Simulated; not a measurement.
# Zr3TiO8: the cell at several levels of theory

Cell and atoms of Zr3TiO8, tetragonal host are relaxed in turn with PBE, r2SCAN and PBEsol. This is a trial cell built on a prototype, not taken from a measured structure, and it needn't be the compound's ground state.

The runs shown are made with an electronic-structure code. PAW datasets, plane waves, zero pressure. Spin-unpolarised throughout. Whether this structure exists isn't addressed.

### Step 1. The system as given

Space group Pmm2 (No. 25), orthorhombic; conventional cell a = 3.563 Å, b = 7.127 Å, c = 5.172 Å, 10.94 Å³ an atom. Around Ti lie 4 O at 2.06 Å; around Zr lie 4 O at 2.06 Å; around O lie 2 Zr at 2.06 Å; around O lie 2 Ti at 2.06 Å.

Coordinates:

```xyz
12
Lattice="3.5633 0.0000 0.0000 0.0000 7.1267 0.0000 0.0000 0.0000 5.1717" Properties=species:S:1:pos:R:3 pbc="T T T"
Ti    0.0000    0.0000    0.0000
Zr    1.7817    1.7817    2.5859
O     1.7817    0.0000    3.6110
O     1.7817    0.0000    1.0252
O     0.0000    1.7817    1.5607
O     0.0000    1.7817    4.1466
Zr    0.0000    3.5633    0.0000
Zr    1.7817    5.3450    2.5859
O     1.7817    3.5633    3.6110
O     1.7817    3.5633    1.0252
O     0.0000    5.3450    1.5607
O     0.0000    5.3450    4.1466
```

### Step 2. PBE: cell and atoms

input.yaml reads:

```yaml
crystal:
  lattice:
    - [3.56334856, 0.0, 0.0]
    - [0.0, 7.12669711, 0.0]
    - [0.0, 0.0, 5.17171694]
  atoms:
    - { symbol: Ti, position: [0.0, 0.0, 0.0] }
    - { symbol: Zr, position: [0.5, 0.25, 0.5] }
    - { symbol: O, position: [0.5, 0.0, 0.69822509] }
    - { symbol: O, position: [0.5, 0.0, 0.19822509] }
    - { symbol: O, position: [0.0, 0.25, 0.30177491] }
    - { symbol: O, position: [0.0, 0.25, 0.80177491] }
    - { symbol: Zr, position: [0.0, 0.5, 0.0] }
    - { symbol: Zr, position: [0.5, 0.75, 0.5] }
    - { symbol: O, position: [0.5, 0.5, 0.69822509] }
    - { symbol: O, position: [0.5, 0.5, 0.19822509] }
    - { symbol: O, position: [0.0, 0.75, 0.30177491] }
    - { symbol: O, position: [0.0, 0.75, 0.80177491] }
kpoints:
  mp_grid: { grid: [6, 4, 4] }
hamiltonian:
  xc: pbe
scf:
  occupations: { method: fermi_dirac, width: 0.02 }
relax:
  f_tol: 0.005
  cell: {}
```

The log of the run:

```text
Engine: dft, x86_64-unknown-linux-gnu
Pseudopotentials: kind: paw
Pseudopotential: Ti, paw, valence charge 12, recommended cutoff 420 eV (normal), Ti.paw
Pseudopotential: Zr, paw, valence charge 12, recommended cutoff 420 eV (normal), Zr.paw
Pseudopotential: O, paw, valence charge 6, recommended cutoff 420 eV (normal), O.paw
Functional definition: PBE
  parameter kappa = 0.804
  parameter beta = 0.06672455060314922
  exchange = pbe_x(kappa = kappa, mu = beta*pi^2/3)
  correlation = pbe_c(beta = beta)
Crystal: 12 atoms, lattice volume = 131.335 Å³
Basis set: ecut = 420 eV, 2549 PW (Γ), exchange–correlation on 48×96×72 points (8 copies of the dense FFT grid, shifted against one another)
Bands: 60, of which v1, the nominal top of the filled ones, is band 48 counted from 1 (47 counted from 0)
Symmetry: 4 space group operations
Space group: Pmm2 (ITA 25), of the structure as read, at distance tolerance 5.1e-5 Å
k-points: 36 of 96 (time reversal used)
Non-local potential: Ti, projectors of the file, l = 0: 3, l = 1: 2, l = 2: 3, l = 3: 1
Non-local potential: Zr, projectors of the file, l = 0: 3, l = 1: 2, l = 2: 2, l = 3: 2
Non-local potential: O, projectors of the file, l = 0: 2, l = 1: 2, l = 2: 1
PAW form: soft (Blöchl's): semilocal exchange-correlation on the pseudo side does not see the compensation charge
PAW one-centre angular grid: Ti, 590 points (default); XC on 64 Gauss nodes
PAW one-centre angular grid: Zr, 590 points (default); XC on 64 Gauss nodes
PAW one-centre angular grid: O, 110 points (default); XC on 64 Gauss nodes
Initial density: superposition of atomic densities (neutral atoms: chi_scale 0, normalization atom), corrected by the library's trained network
Initial wavefunctions: pseudopotential atomic-orbital guess
Functional: x = pbe(κ = 0.804, μ = 0.2195149727645171), c = pbe(β = 0.06672455060314922)
SCF iter   1: F=—  HF=-19609.376539 eV  |F-HF|=—  |Δ(HF+E_count)|=         —  Δρ=4.57e-3  dr2=2.36e-2  ethr=1.77e-3  ⟨swp⟩=5.3  Hψ=8118  notcnv=0  defer=36
preconditioner: auto → Resta (q_TF=auto, 2.589 Å⁻¹)  ε∞=5.0  [insulator: Δε(μ)=2.225 eV  Ē_g=14.675 eV  σ=0.020 eV  W_gap=1.00  n_scr=42 (ndim 8)  ℏωp=29.3 eV  f_vac=0.019  D(μ)=0.00/eV (n_scr^D=0)  ε∞_Penn≈5.0]
SCF iter   2: F=—  HF=-19609.375994 eV  |F-HF|=—  |Δ(HF+E_count)|=   5.44e-4  Δρ=3.34e-3  dr2=1.20e-2  ethr=2.45e-5  ⟨swp⟩=2.1  Hψ=4269  notcnv=0  defer=252
SCF iter   3: F=—  HF=-19609.374991 eV  |F-HF|=—  |Δ(HF+E_count)|=   1.00e-3  Δρ=1.52e-3  dr2=1.45e-3  ethr=1.25e-5  ⟨swp⟩=2.1  Hψ=2907  notcnv=0  defer=252
SCF iter   4: F=—  HF=-19609.375584 eV  |F-HF|=—  |Δ(HF+E_count)|=   5.93e-4  Δρ=4.17e-4  dr2=2.08e-4  ethr=1.51e-6  ⟨swp⟩=2.0  Hψ=2813  notcnv=0  defer=252
SCF iter   5: F=—  HF=-19609.375228 eV  |F-HF|=—  |Δ(HF+E_count)|=   3.56e-4  Δρ=1.30e-4  dr2=2.70e-5  ethr=2.17e-7  ⟨swp⟩=2.0  Hψ=2800  notcnv=0  defer=252
SCF iter   6: F=—  HF=-19609.375421 eV  |F-HF|=—  |Δ(HF+E_count)|=   1.93e-4  Δρ=6.45e-5  dr2=6.18e-6  ethr=2.82e-8  ⟨swp⟩=2.0  Hψ=3484  notcnv=0  defer=252
SCF iter   7: F=—  HF=-19609.375421 eV  |F-HF|=—  |Δ(HF+E_count)|=   4.37e-7  Δρ=2.43e-5  dr2=8.32e-7  ethr=6.44e-9  ⟨swp⟩=2.0  Hψ=2918  notcnv=0  defer=252
SCF iter   8: F=—  HF=-19609.375422 eV  |F-HF|=—  |Δ(HF+E_count)|=   4.92e-7  Δρ=1.50e-5  dr2=2.91e-7  ethr=8.67e-10  ⟨swp⟩=2.0  Hψ=3113  notcnv=0  defer=252
SCF iter   9: F=-19609.375422 eV  HF=-19609.375422 eV  |F-HF|=1.09e-8  |Δ(HF+E_count)|=  5.68e-10  Δρ=5.53e-6  dr2=3.77e-8  ethr=1.04e-10  ⟨swp⟩=2.0  Hψ=7013  notcnv=0
SCF 1 converged in 9 iterations: F = -19609.375422 eV  dr2 = 3.77e-8
relax step   1: F+E_penalty+E_count = -19609.37542182 eV  Δ(F+E_penalty+E_count) = +0.000e0 eV  max|allowed force component| = 1.607e0 eV/Å  Δτ_max = 0.0000 Å  P = +2.555 GPa  Ω = 131.335 Å³  (9 SCF iters, dr2 threshold 1.00e-7 eV, accepted)
[... from here on, the SCF cycles and remarks between the steps are left out ...]
relax step   2: F+E_penalty+E_count = -19609.63508941 eV  Δ(F+E_penalty+E_count) = -2.597e-1 eV  max|allowed force component| = 8.676e-1 eV/Å  Δτ_max = 0.1199 Å  P = -1.962 GPa  Ω = 133.541 Å³  energy of the carried Pulay correction = -1.048e-2 eV  (9 SCF iters, dr2 threshold 1.20e-6 eV, accepted)
relax step   3: F+E_penalty+E_count = -19609.70028251 eV  Δ(F+E_penalty+E_count) = -6.519e-2 eV  max|allowed force component| = 6.521e-1 eV/Å  Δτ_max = 0.0439 Å  P = -0.723 GPa  Ω = 133.259 Å³  energy of the carried Pulay correction = -9.150e-3 eV  (6 SCF iters, dr2 threshold 1.20e-6 eV, accepted)
relax step   4: F+E_penalty+E_count = -19609.76349197 eV  Δ(F+E_penalty+E_count) = -6.321e-2 eV  max|allowed force component| = 2.183e-1 eV/Å  Δτ_max = 0.1008 Å  P = +0.998 GPa  Ω = 133.564 Å³  energy of the carried Pulay correction = -1.059e-2 eV  (7 SCF iters, dr2 threshold 1.20e-6 eV, accepted)
relax step   5: F+E_penalty+E_count = -19609.77451534 eV  Δ(F+E_penalty+E_count) = -1.102e-2 eV  max|allowed force component| = 1.381e-1 eV/Å  Δτ_max = 0.0492 Å  P = +0.074 GPa  Ω = 134.867 Å³  energy of the carried Pulay correction = -1.670e-2 eV  (7 SCF iters, dr2 threshold 1.20e-6 eV, accepted)
relax step   6: F+E_penalty+E_count = -19609.77727578 eV  Δ(F+E_penalty+E_count) = -2.760e-3 eV  max|allowed force component| = 8.150e-2 eV/Å  Δτ_max = 0.0168 Å  P = +0.003 GPa  Ω = 135.082 Å³  energy of the carried Pulay correction = -1.770e-2 eV  (6 SCF iters, dr2 threshold 1.19e-6 eV, accepted)
relax step   7: F+E_penalty+E_count = -19609.77815447 eV  Δ(F+E_penalty+E_count) = -8.787e-4 eV  max|allowed force component| = 4.825e-2 eV/Å  Δτ_max = 0.0115 Å  P = +0.002 GPa  Ω = 135.115 Å³  energy of the carried Pulay correction = -1.785e-2 eV  (6 SCF iters, dr2 threshold 4.15e-7 eV, accepted)
relax step   8: F+E_penalty+E_count = -19609.77811086 eV  Δ(F+E_penalty+E_count) = +4.361e-5 eV  max|allowed force component| = 6.034e-3 eV/Å  Δτ_max = 0.0034 Å  P = +0.028 GPa  Ω = 135.156 Å³  energy of the carried Pulay correction = -1.805e-2 eV  (6 SCF iters, dr2 threshold 1.45e-7 eV, accepted)
relax step   9: F+E_penalty+E_count = -19609.77800095 eV  Δ(F+E_penalty+E_count) = +1.099e-4 eV  max|allowed force component| = 2.959e-3 eV/Å  Δτ_max = 0.0016 Å  P = -0.007 GPa  Ω = 135.182 Å³  energy of the carried Pulay correction = -1.817e-2 eV  (7 SCF iters, dr2 threshold 2.28e-9 eV, accepted)
relax step  10: F+E_penalty+E_count = -19609.80172800 eV  Δ(F+E_penalty+E_count) = -2.373e-2 eV  max|allowed force component| = 3.581e-3 eV/Å  Δτ_max = 0.0000 Å  P = +0.282 GPa  Ω = 135.182 Å³  stress off target by 4.95e-1 GPa  SCF on the basis re-selected at this cell (its energy is not comparable with the rows above)  (8 SCF iters)
relax step  11: F+E_penalty+E_count = -19609.80077088 eV  Δ(F+E_penalty+E_count) = +9.571e-4 eV  max|allowed force component| = 1.081e-2 eV/Å  Δτ_max = 0.0049 Å  P = -0.001 GPa  Ω = 135.487 Å³  energy of the carried Pulay correction = -1.433e-3 eV  (6 SCF iters, dr2 threshold 6.12e-7 eV, accepted)
relax step  12: F+E_penalty+E_count = -19609.80060831 eV  Δ(F+E_penalty+E_count) = +1.626e-4 eV  max|allowed force component| = 7.335e-3 eV/Å  Δτ_max = 0.0013 Å  P = -0.020 GPa  Ω = 135.528 Å³  energy of the carried Pulay correction = -1.625e-3 eV  (6 SCF iters, dr2 threshold 7.30e-9 eV, accepted)
relax step  13: F+E_penalty+E_count = -19609.80059488 eV  Δ(F+E_penalty+E_count) = +1.344e-5 eV  max|allowed force component| = 1.115e-3 eV/Å  Δτ_max = 0.0009 Å  P = -0.003 GPa  Ω = 135.533 Å³  energy of the carried Pulay correction = -1.648e-3 eV  (7 SCF iters, dr2 threshold 3.36e-9 eV, accepted)
relax step  14: F+E_penalty+E_count = -19609.80211926 eV  Δ(F+E_penalty+E_count) = -1.524e-3 eV  max|allowed force component| = 1.110e-3 eV/Å  Δτ_max = 0.0000 Å  P = +0.006 GPa  Ω = 135.533 Å³  stress off target by 2.24e-2 GPa  SCF on the basis re-selected at this cell (its energy is not comparable with the rows above)  (5 SCF iters)
basis re-selected at this cell: Δ(F+E_penalty+E_count) = -1.524e-3 eV, ΔP = +0.009 GPa vs the last step (what re-selecting the basis moved, of the pressure what is left beyond the Pulay correction that the steps carried, after the strain that the cell walked since its last selection, with what the two solves' SCF thresholds leave and, on support functions, any second-order correction that the steps lacked; it is no measure of the basis error at this ecutwfc). This SCF's stress stands 2.24e-2 GPa from its target on what of the cell is left free (relax.cell.stress_tol is 5.00e-2 GPa) and its largest allowed force component is 1.11e-3 eV/Å (relax.f_tol is 5.00e-3 eV/Å): within both
SCF converged after 5 iterations
Free energy (F): -19609.802119 eV
Harris-Foulkes:  -19609.802119 eV  (|F-HF|=1.46e-11)
Internal energy: -19609.802119 eV  (E = F + TS)
E sigma→0 (E₀):  -19609.802119 eV
Fermi energy:    11.804791 eV
--- Per-component energies (eV) ---
  E_band       = -434.729279
  E_kinetic    = 2681.061082
  E_local      = -5087.504219  (includes V_loc(G=0)·N_el)
  E_nonlocal   = 613.806804
  E_hartree    = 1751.752198
  E_xc         = -1180.406469
  E_vxc        = -1457.930802  (∫ρ·V_xc dr)
  E_paw        = -11167.418190  (= ΣΔE_a)
  E_vpaw       = -687.687139  (= ΣTr[D̂ρ^β])
  E_aug_tail   = 0.020149  (compensation charges beyond the density's cutoff)
  E_ewald      = -7221.113475
  E_smearing   = -0.000000  (= −TS)
  E_closure    = -0.000000  (closes the sum)
  Σ components = -19609.802119   (vs F -19609.802119, Δ=0.00e0)
--- Forces (eV/Å), atoms counted from 1 ---
  atom   1  Ti    -0.00000000     0.00000000     0.00080644
  atom   2  Zr    -0.00000000    -0.00033769     0.00080322
  atom   3  O      0.00000000    -0.00000000    -0.00031431
  atom   4  O     -0.00000000     0.00000000    -0.00067721
  atom   5  O      0.00000000    -0.00000221     0.00027423
  atom   6  O     -0.00000000     0.00050727    -0.00021758
  atom   7  Zr     0.00000000    -0.00000000    -0.00111019
  atom   8  Zr    -0.00000000     0.00033769     0.00080322
  atom   9  O      0.00000000     0.00000000     0.00009496
  atom  10  O     -0.00000000     0.00000000    -0.00052126
  atom  11  O      0.00000000     0.00000221     0.00027423
  atom  12  O     -0.00000000    -0.00050727    -0.00021758
  max |Σ_I F_I| component: 1.83e-6 eV/Å
--- Stress (GPa, compression-positive) ---
       -0.001936       0.000000       0.000000
        0.000000      -0.003479       0.000000
        0.000000       0.000000       0.022389
  P = ⅓ Tr σ = 0.0057 GPa (0.057 kbar)
--- Band table (eV; the first three rows and the last of 36) ---
  k-point 0: bands = ["-46.2492", "-37.3528", "-37.0353", "-37.0173", "-22.5276", "-22.4761", "-22.3708", "-15.6976", "-15.5624", "-15.4898", "-15.3269", "-15.2209", "-15.1814", "-15.0366", "-15.0233", "-15.0112", "-7.2512", "-6.2027", "-6.1430", "-5.8517", "-5.6711", "-5.5524", "-5.5204", "-5.1440", "5.6199", "5.7768", "5.8497", "6.0087", "6.1901", "6.3394", "7.2933", "7.3741", "7.3861", "7.4316", "7.8975", "8.0035", "8.1306", "8.2884", "8.6923", "8.7534", "8.8161", "9.0197", "9.0470", "9.8309", "10.0503", "10.1837", "10.2387", "10.3064", "13.2593", "13.4743", "14.3925", "14.5749", "14.7915", "15.2818", "15.2883", "15.5029", "15.5455", "15.7835", "15.9289", "16.7503"]
[... 3 lines left out ...]
--- Relaxed structure (12 steps of the walk, 12 accepted, 2 SCFs on fresh bases) ---
  F+E_penalty+E_count = -19609.80211926 eV   max|allowed force component| = 1.110e-3 eV/Å   (the final SCF, on the basis selected at the relaxed cell)
  cell:  # Å, volume = 135.5327 Å³
    - [3.5670604422507783, -8.830203513580537e-19, 1.624187087422051e-17]
    - [-1.7660407002380457e-18, 7.151087506466913, 7.089800485323444e-33]
    - [2.3572871787063913e-17, 5.144941717772467e-33, 5.313267308795031]
  atoms:
    - { symbol: Ti, position: [-2.3331760504025976e-18, 2.467398812322932e-19, -0.009653161682816797] }
    - { symbol: Zr, position: [0.49999999999999994, 0.25133042691604124, 0.5010867308031696] }
    - { symbol: O, position: [0.49999999999999994, 2.467398812322928e-19, 0.6652024548243947] }
    - { symbol: O, position: [0.49999999999999994, 2.4673988123229167e-19, 0.14852613661839176] }
    - { symbol: O, position: [2.615875123656809e-18, 0.2518421007273982, 0.31344384289568844] }
    - { symbol: O, position: [6.827872782412043e-18, 0.23778759782916922, 0.824414577606605] }
    - { symbol: Zr, position: [2.2941945825491192e-18, 0.5, 0.009491881777788529] }
    - { symbol: Zr, position: [0.49999999999999994, 0.7486695730839588, 0.5010867308031696] }
    - { symbol: O, position: [0.49999999999999994, 0.5, 0.7064590224828722] }
    - { symbol: O, position: [0.49999999999999994, 0.5, 0.2020833633684439] }
    - { symbol: O, position: [3.0249036513301243e-18, 0.7481578992726019, 0.31344384289568844] }
    - { symbol: O, position: [4.1161747710093235e-18, 0.7622124021708305, 0.824414577606605] }
```

Wall time 1.8 min (1 × NVIDIA H100 80GB HBM3 with 2 threads of AMD EPYC 7R13 (Zen 3), shared host); peak host memory 1.2 GiB.

The path of the relaxation:

```
step  energy change (meV/atom)  largest force (eV/Å)  pressure (GPa)  volume (Å³/atom)
   1                       0.0                1.6073            2.55            10.945
   2                     -21.6                0.8676           -1.96            11.128
   3                     -27.1                0.6521           -0.72            11.105
   4                     -32.3                0.2183            1.00            11.130
   5                     -33.3                0.1381            0.07            11.239
   6                     -33.5                0.0815            0.00            11.257
   7                     -33.6                0.0482            0.00            11.260
   8                     -33.6                0.0060            0.03            11.263
   9                     -33.5                0.0030           -0.01            11.265
  10                     -35.5                0.0036            0.28            11.265
  11                     -35.4                0.0108            0.00            11.291
  12                     -35.4                0.0073           -0.02            11.294
  13                     -35.4                0.0011            0.00            11.294
  14                     -35.6                0.0011            0.01            11.294
```

Steps 10, 14 solve the same cell on a plane-wave basis chosen anew, so the energy can jump there without a move.

The table lists every geometry solved, with passes on a fresh basis, whose energies don't compare exactly with the rows above.

|  | before | after | change |
| --- | --- | --- | --- |
| a (Å) | 3.563 | 3.567 | +0.10 % |
| b (Å) | 7.127 | 7.151 | +0.34 % |
| c (Å) | 5.172 | 5.313 | +2.74 % |
| volume (Å³/atom) | 10.945 | 11.294 | +3.20 % |
| shortest distance (Å) | 2.056 | 1.915 | -6.82 % |
| space group | Pmm2 | Pmm2 | same |

(Part 1 of 3 ends here.)
